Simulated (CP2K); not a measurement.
**C2H6ClNSi (SMILES CN(C)[Si]Cl): AM1**

What is the vertical electron affinity of C2H6ClNSi at AM1? 

Program for the calculation: CP2K 2026.2.

4 further runs of the same task are left out: 3 that didn't finish, 1 set aside as unsound or not needed.

### 1 Starting point

The species is C2H6ClNSi (11 atoms), meant as a singlet with charge 0. SMILES: `CN(C)[Si]Cl`. The shape is that of a PBE0-D4/def2-TZVP optimisation. This is one conformer, not always the lowest.

Bond lengths: C1–N2 1.451 Å, N2–C3 1.444 Å, N2–Si4 1.710 Å, Si4–Cl5 2.109 Å, C1–H6 1.096 Å, C1–H7 1.094 Å, C1–H8 1.096 Å, C3–H9 1.088 Å, C3–H10 1.096 Å, C3–H11 1.096 Å. Some angles: C1–N2–C3 112.7°, C1–N2–Si4 115.8°, C3–N2–Si4 131.5°, N2–Si4–Cl5 101.6°, N2–C1–H6 111.0°, N2–C1–H7 110.3°, N2–C1–H8 111.0°, N2–C3–H9 110.6°, N2–C3–H10 110.5°, N2–C3–H11 110.5°.

### 2 Energy and forces at AM1

The input, gas.inp:

```
&FORCE_EVAL
 METHOD Quickstep
 &DFT
  &QS
   METHOD AM1
   EPS_DEFAULT 1.0E-10
   &SE
    &COULOMB
     CUTOFF [angstrom] 50
     RC_RANGE [angstrom] 0
    &END COULOMB
    &EXCHANGE
     CUTOFF [angstrom] 50
     RC_RANGE [angstrom] 0
    &END EXCHANGE
   &END SE
  &END QS
  # cluster boundary conditions
  &POISSON
   PERIODIC NONE
   POISSON_SOLVER ANALYTIC
  &END POISSON
  # self-consistent field
  &SCF
   SCF_GUESS ATOMIC
   EPS_SCF 1.0E-07
   MAX_SCF 80
   ADDED_MOS 8
   &DIAGONALIZATION
    ALGORITHM STANDARD
   &END DIAGONALIZATION
   &MIXING
    METHOD DIRECT_P_MIXING
    ALPHA 0.4
   &END MIXING
  &END SCF
  # extra output
  &PRINT
   &MOMENTS
    PERIODIC F
    REFERENCE COM
    MAX_MOMENT 1
   &END MOMENTS
   &MO ON
    ENERGIES T
    OCCUPATION_NUMBERS T
    NDIGITS 6
    &EACH
     QS_SCF 0
    &END EACH
    ADD_LAST NUMERIC
   &END MO
   &HIRSHFELD OFF
   &END HIRSHFELD
  &END PRINT
 &END DFT
 # structure
 &SUBSYS
  &CELL
   ABC 18.1 20.8 19.4
   PERIODIC NONE
  &END CELL
  &COORD
   UNIT bohr
   C     -0.4200861     2.4838560    -0.9065016
   N      0.0498888    -0.2040904    -0.6383495
   C      0.1757445    -0.9956967     1.9709843
   Si     0.3503552    -1.8617582    -3.3964048
   Cl     0.9847363    -5.5584404    -2.0467624
   H      1.0839469     3.5916135    -0.0124722
   H     -0.5017223     2.9999402    -2.9062098
   H     -2.2191054     3.0126014    -0.0274010
   H      0.5417845    -3.0144911     2.0960842
   H      1.6848798     0.0187083     2.9636575
   H     -1.6062672    -0.5797680     2.9423036
  &END COORD
  &TOPOLOGY
   &CENTER_COORDINATES
   &END CENTER_COORDINATES
  &END TOPOLOGY
 &END SUBSYS
 &PRINT
  &FORCES ON
  &END FORCES
 &END PRINT
&END FORCE_EVAL

&GLOBAL
 PROJECT gas
 RUN_TYPE ENERGY_FORCE
 PRINT_LEVEL MEDIUM
&END GLOBAL
```

Started as:

```sh
$ OMP_NUM_THREADS=1 cp2k.psmp -i gas.inp > gas.out 2>&1
```

The log of the run:

```text
CP2K| version string:                                       CP2K version 2026.2
[...]
 GLOBAL| Method name                                                        CP2K
[...]
 GLOBAL| Run type                                                   ENERGY_FORCE
[...]
                             - Atoms:                                         11
[...]
                             - Spherical basis functions:                     26
[...]
 Number of electrons:                                                         30
[...]
     1 P_Mix/Diag. 0.40E+00    0.0     0.81199178       -29.9987471598 -3.00E+01
[...]
    24 DIIS/Diag.  0.78E-07    0.0     0.00000006       -36.9077843578  7.82E-14
  *** SCF run converged in    24 steps ***
  Core-core repulsion energy [eV]:                           2103.63986120395157
  Core Hamiltonian energy [eV]:                             -1611.03784342509402
  Two-electron integral energy [eV]:                        -2993.82781046626178
  Electronic energy [eV]:                                   -3107.95174865822491
  Total energy [eV]:                                        -1004.31188745427346
  Atomic reference energy [eV]:                              1002.85269021233273
  Heat of formation [kcal/mol]:                               -33.64989046002250
[...]
 SE_DIPOLE| Moment [Debye]          0.49584391      -2.80824850      -1.78743355
 SE_DIPOLE| Derivative [a.u.]       0.00000000       0.00000000       0.00000000
 ENERGY| Total FORCE_EVAL ( QS ) energy [hartree]            -36.907784357769742
 FORCES| Atomic forces [hartree/bohr]
 FORCES|   Atom     x               y               z               |f|
 FORCES|      1  4.84417154E-03 -2.78259707E-02  3.58686107E-03   2.84713227E-02
 FORCES|      2 -2.45366520E-04  1.19916036E-03 -1.36565745E-02   1.37113171E-02
 FORCES|      3 -1.79801586E-03  1.11475230E-02 -3.14183950E-02   3.33858604E-02
 FORCES|      4 -7.47288810E-04  3.48278713E-03  3.23884654E-02   3.25837527E-02
 FORCES|      5 -6.80294124E-04  4.12023615E-03 -5.37666256E-03   6.80791057E-03
 FORCES|      6  1.49219602E-02  9.50627769E-03  9.69727721E-03   2.01760104E-02
 FORCES|      7 -6.30829839E-04  4.21578136E-03 -2.18974822E-02   2.23085295E-02
 FORCES|      8 -1.73243403E-02  3.83662602E-03  9.55499319E-03   2.01531725E-02
 FORCES|      9  4.32407827E-03 -2.37631800E-02  8.93342628E-05   2.41535579E-02
 FORCES|     10  1.53215787E-02  1.00468065E-02  8.65918604E-03   2.02650092E-02
 FORCES|     11 -1.79856533E-02  4.03395250E-03  8.37299713E-03   2.02450877E-02
 FORCES| Sum    -4.05925293E-16 -1.32532874E-15  9.71445147E-16
 FORCES| Total atomic force                                       1.69262437E-15
[...]
```

Run time: 1.2 s. Hardware: 1 thread of AMD EPYC 7R43 (Zen 3), shared host; peak memory 0.18 GiB.

### 3 The doublet anion

The input, gas.inp:

```
&GLOBAL
   PROJECT_NAME gas
   RUN_TYPE ENERGY_FORCE
   PRINT_LEVEL MEDIUM
&END GLOBAL

&FORCE_EVAL
   METHOD QUICKSTEP
   &DFT
      CHARGE -1
      MULTIPLICITY 2
      UKS T
      ! Quickstep
      &QS
         METHOD AM1
         EPS_DEFAULT 1.0E-10
         &SE
            &COULOMB
               CUTOFF [angstrom] 50
               RC_RANGE [angstrom] 0
            &END COULOMB
            &EXCHANGE
               CUTOFF [angstrom] 50
               RC_RANGE [angstrom] 0
            &END EXCHANGE
         &END SE
      &END QS
      ! cluster boundary conditions
      &POISSON
         PERIODIC NONE
         POISSON_SOLVER ANALYTIC
      &END POISSON
      ! self-consistent field
      &SCF
         SCF_GUESS ATOMIC
         EPS_SCF 1.0E-07
         MAX_SCF 40
         &OT
            MINIMIZER CG
            PRECONDITIONER FULL_SINGLE_INVERSE
         &END OT
         &OUTER_SCF
            EPS_SCF 1.0E-07
            MAX_SCF 10
         &END OUTER_SCF
      &END SCF
      ! extra output
      &PRINT
         &MOMENTS
            PERIODIC F
            REFERENCE COM
            MAX_MOMENT 1
         &END MOMENTS
         &MO_CUBES
            NLUMO 3
            NHOMO -1
            WRITE_CUBE F
         &END MO_CUBES
         &HIRSHFELD OFF
         &END HIRSHFELD
      &END PRINT
   &END DFT
   ! atoms, cell and kinds
   &SUBSYS
      ! vacuum box
      &CELL
         ABC 18.1 20.8 19.4
         PERIODIC NONE
      &END CELL
      &COORD
         UNIT bohr
         C     -0.4200861     2.4838560    -0.9065016
         N      0.0498888    -0.2040904    -0.6383495
         C      0.1757445    -0.9956967     1.9709843
         Si     0.3503552    -1.8617582    -3.3964048
         Cl     0.9847363    -5.5584404    -2.0467624
         H      1.0839469     3.5916135    -0.0124722
         H     -0.5017223     2.9999402    -2.9062098
         H     -2.2191054     3.0126014    -0.0274010
         H      0.5417845    -3.0144911     2.0960842
         H      1.6848798     0.0187083     2.9636575
         H     -1.6062672    -0.5797680     2.9423036
      &END COORD
      &TOPOLOGY
         &CENTER_COORDINATES
         &END CENTER_COORDINATES
      &END TOPOLOGY
   &END SUBSYS
   &PRINT
      &FORCES ON
      &END FORCES
   &END PRINT
&END FORCE_EVAL
```

Started as:

```sh
$ OMP_NUM_THREADS=1 cp2k.psmp gas.inp > gas.out
```

The log of the run, cut to the lines that bear on the results:

```text
CP2K| version string:                                       CP2K version 2026.2
[...]
 GLOBAL| Method name                                                        CP2K
[...]
 GLOBAL| Run type                                                   ENERGY_FORCE
[...]
                             - Atoms:                                         11
[...]
                             - Spherical basis functions:                     26
[...]
 Number of electrons:                                                         16
[...]
     1 OT CG       0.80E-01    0.0     0.14139794       -31.8428971862 -3.18E+01
[...]
    39 OT CG       0.48E+00    0.0     0.00000009       -36.9413933941 -2.91E-12
  *** SCF run converged in    39 steps ***
  Core-core repulsion energy [eV]:                           2103.63986120395157
  Core Hamiltonian energy [eV]:                             -1633.66034356677187
  Two-electron integral energy [eV]:                        -2950.41190695793875
  Electronic energy [eV]:                                   -3108.86629704574125
  Total energy [eV]:                                        -1005.22643584178991
  Atomic reference energy [eV]:                              1002.85269021233273
  Heat of formation [kcal/mol]:                               -54.73987896588785
[...]
 SE_DIPOLE| Moment [Debye]          0.23820755      -1.24422271      -4.67476738
 SE_DIPOLE| Derivative [a.u.]       0.00000000       0.00000000       0.00000000
 *** WARNING in qs_scf_post_se.F:140 :: Printing of MO cube files not ***
 *** implemented for Semi-Empirical method.                           ***
 ENERGY| Total FORCE_EVAL ( QS ) energy [hartree]            -36.941393394060547
[...]
```

Wall time 3.9 s (1 thread of AMD EPYC 7R43 (Zen 3), shared host); peak memory 0.18 GiB.

### 4 Outcome

Level: AM1.

| quantity | value |
| --- | --- |
| singlet C2H6ClNSi: total energy | -36.90778 Eh |
| singlet C2H6ClNSi: dipole moment | 3.37 D |
| singlet C2H6ClNSi: HOMO energy | -8.00 eV |
| singlet C2H6ClNSi: LUMO energy | -0.54 eV |
| singlet C2H6ClNSi: HOMO–LUMO gap | 7.46 eV |
| singlet C2H6ClNSi: heat of formation at this unrelaxed shape | -33.6 kcal/mol |
| singlet C2H6ClNSi: largest force on an atom | 1.717 eV/Å |
| doublet anion: total energy | -36.94139 Eh |
| doublet anion: heat of formation at this unrelaxed shape | -54.7 kcal/mol |
| doublet anion: largest force on an atom | 2.539 eV/Å |
| vertical electron affinity (to the doublet anion) | 0.915 eV |

**Reading.** At fixed nuclei the extra electron is bound by 0.91 eV (88.2 kJ/mol). The largest force (singlet C2H6ClNSi) is 1.72 eV/Å: the shape isn't a stationary point for this species at this level. A minimal valence basis can't be trusted even for the sign of an electron affinity.
